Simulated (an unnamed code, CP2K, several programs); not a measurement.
Energy against volume for an ordered 4-atom cell of Sr2TeO on the rocksalt lattice (R-3m), at fixed shape and fractional coordinates, computed by several methods (PBE and r2SCAN, where shown, with plane waves in the unnamed code); the cell shown is that of r2SCAN. With free coordinates or axes held, a curve is too stiff, and on another method's shape its minimum isn't the method's own volume. The symmetry is R-3m (No. 166, trigonal); conventional cell a = 4.138 Å, c = 21.106 Å, 26.08 Å³ an atom. O is surrounded by 6 Sr at 2.76 Å; Te is surrounded by 6 Sr at 3.21 Å; Sr is surrounded by 3 O at 2.76 Å and 3 Te at 3.21 Å. Note: simulated data, non-magnetic, for a generated structure that need not be the stable one. Energies count from each curve's lowest point; fits are third-order Birch-Murnaghan.

```cif
data_structure
_symmetry_space_group_name_H-M 'R-3m:H'
_symmetry_Int_Tables_number 166
_cell_length_a 4.1377
_cell_length_b 4.1377
_cell_length_c 21.1064
_cell_angle_alpha 90.000
_cell_angle_beta 90.000
_cell_angle_gamma 120.000
_cell_volume 312.94
loop_
_atom_site_label
_atom_site_type_symbol
_atom_site_symmetry_multiplicity
_atom_site_Wyckoff_symbol
_atom_site_fract_x
_atom_site_fract_y
_atom_site_fract_z
_atom_site_occupancy
O1 O 3 a 0.00000 0.00000 0.00000 1
Te1 Te 3 b 0.66667 0.33333 0.83333 1
Sr1 Sr 6 c 0.33333 0.66667 0.93483 1
```

light PBE (260 eV, its own mesh), on the shape of the cell shown:

| V (Å³/atom) | E (meV/atom) |
| --- | --- |
| 23.992 | 42.95 |
| 25.035 | 10.64 |
| 26.078 | 0.00 |
| 27.121 | 4.24 |
| 28.164 | 20.31 |
| 29.207 | 37.67 |

The points scatter about a smooth fit, as a low cutoff and a light mesh can make them, so no fit is quoted.

Question: PBE, on the shape of its own relaxed cell, gives
```
V (Å³/atom)  E (meV/atom)
     24.875         15.89
     25.669          3.69
     26.463          0.00
     27.257          3.55
     28.051         13.26
```
What equilibrium volume and bulk modulus follow?

Answer: V₀ = 26.45 Å³ an atom and B₀ = 49 GPa.

PBE/SZV (CP2K), on the shape of the cell shown:

| V (Å³/atom) | E (meV/atom) |
| --- | --- |
| 22.949 | 526.69 |
| 24.513 | 313.86 |
| 26.078 | 165.37 |
| 27.643 | 65.26 |
| 29.207 | 0.00 |

This method gives a far smaller gap than DFT in a full basis, or none.
The lowest point is an end point, so the minimum isn't bracketed.

Question: PBE/DZVP (CP2K), on the shape of the cell shown, gives
```
V (Å³/atom)  E (meV/atom)
     22.949        102.31
     24.513         29.06
     26.078          0.00
     27.643          3.51
     29.207         30.32
```
What equilibrium volume and bulk modulus follow?

Answer: V₀ = 26.65 Å³ an atom and B₀ = 50 GPa.

r2SCAN, on the shape of its own relaxed cell:
```tsv
V (Å³/atom)	E (meV/atom)
24.513	17.38
25.296	4.11
26.078	0.00
26.860	3.71
27.643	14.08
```
V₀ = 26.08 Å³ an atom and B₀ = 53 GPa.

Spin-orbit coupling is left out, which matters wherever the heavy atoms make up the band edges.

Wall times with 4 atoms in the input, where recorded: PBE single point in the unnamed code (11 runs), 0.78 to 3 s each; r2SCAN single point in the unnamed code (5 runs), 7.5 to 8.5 s each. They ran on 2 threads of Arm Neoverse V1. The times give a sense of scale, and aren't a controlled comparison. The hosts were shared, and the unnamed code was a development build.
